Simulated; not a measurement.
# C3H3BS: vertical spin-state energies in Python

Aim: vertical spin-state energies, for C3H3BS, run from a script.

Program: the Python package of the program. Level of theory: PBE+D3(BJ)/def2-SVP. These are calculated values, not measurements.

**1. The system**

Bond lengths: B1–C2 1.533 Å, C2–C3 1.325 Å, C3–C4 1.250 Å, C4–S5 1.640 Å, B1–H6 1.261 Å, B1–H7 1.155 Å, C2–H8 1.093 Å. Angles: B1–C2–C3 122.0°, B1–C2–H8 117.8°, C3–C2–H8 120.2°, C2–B1–H6 118.1°, C2–B1–H7 124.2°, H6–B1–H7 117.7°, C2–C3–C4 174.3°, C3–C4–S5 172.9°.

No structure file is read: the coordinates are typed or built in the script.

**2. The code**

run_spin.py reads:

```python
'''Vertical spin-state energies of C3H3BS.'''

import dft


def main() -> None:
    system = (
        dft.Crystal.molecule()
        .atom('B', (-0.0633, 0.1503, 1.5862))
        .atom('C', (0.4409, -0.5426, 0.3155))
        .atom('C', (0.0546, -0.1616, -0.8931))
        .atom('C', (-0.1893, 0.2172, -2.059))
        .atom('S', (-0.7027, 0.6644, -3.5511))
        .atom('H', (-0.8631, 1.1169, 1.4583))
        .atom('H', (0.2455, -0.1522, 2.6571))
        .atom('H', (1.1696, -1.3496, 0.4302))
    )

    model = system.calculation()
    model = model.basis(gaussian='def2-SVP')
    model = model.functional('PBE', dispersion='d3bj')
    found = {}
    for unpaired in [0, 2]:
        data = model.spin('collinear', total=unpaired).run().report
        s = unpaired / 2
        found[unpaired] = data['free_energy_ev']
        print(f'2S+1 = {unpaired + 1}: E = {found[unpaired]:.5f} eV, <S^2> = {abs(data["mean_field"]["state"]["spin_squared"]):.3f} (pure state {s * (s + 1):.2f})')
    lowest = min(found, key=found.get)
    for unpaired, e in found.items():
        print(f'multiplicity {unpaired + 1}: {23.060548 * (e - found[lowest]):.1f} kcal/mol above the lowest')


if __name__ == '__main__':
    main()
```

**3. Launch**

The run is started by

```sh
python run_spin.py
```

The log of the run:

```text
2S+1 = 1: E = -14652.27481 eV, <S^2> = 0.018 (pure state 0.00)
2S+1 = 3: E = -14651.90281 eV, <S^2> = 2.004 (pure state 2.00)
multiplicity 1: 0.0 kcal/mol above the lowest
multiplicity 3: 8.6 kcal/mol above the lowest
```

Run time: 21 s. Hardware: 1 thread of Arm Neoverse V2, shared host; peak memory 0.25 GiB.

Lines on the test bed's own set-up are left out of the output.

**4. The runs side by side**

From the records of these 2 runs:

```tsv
run	2S+1	energy from run 1 (eV)	<S²>	SCF cycles	CPU time (s)
1	1	0.0000	0.02	67	16
2	3	0.3720	2.00	32	4.9
```

**5. Outcome**

```
        quantity             value
   runs compared                 2
          lowest  run 1 (2S+1 = 1)
next above it by          0.372 eV
```

What this shows: In order: multiplicity 1 (+0.00 eV) and multiplicity 3 (+0.37 eV), all at the one geometry. The geometry is a force-field or estimated start, not a minimum of this method, and the basis set is short of its limit. All parts are taken at fixed geometry, without zero-point energy.
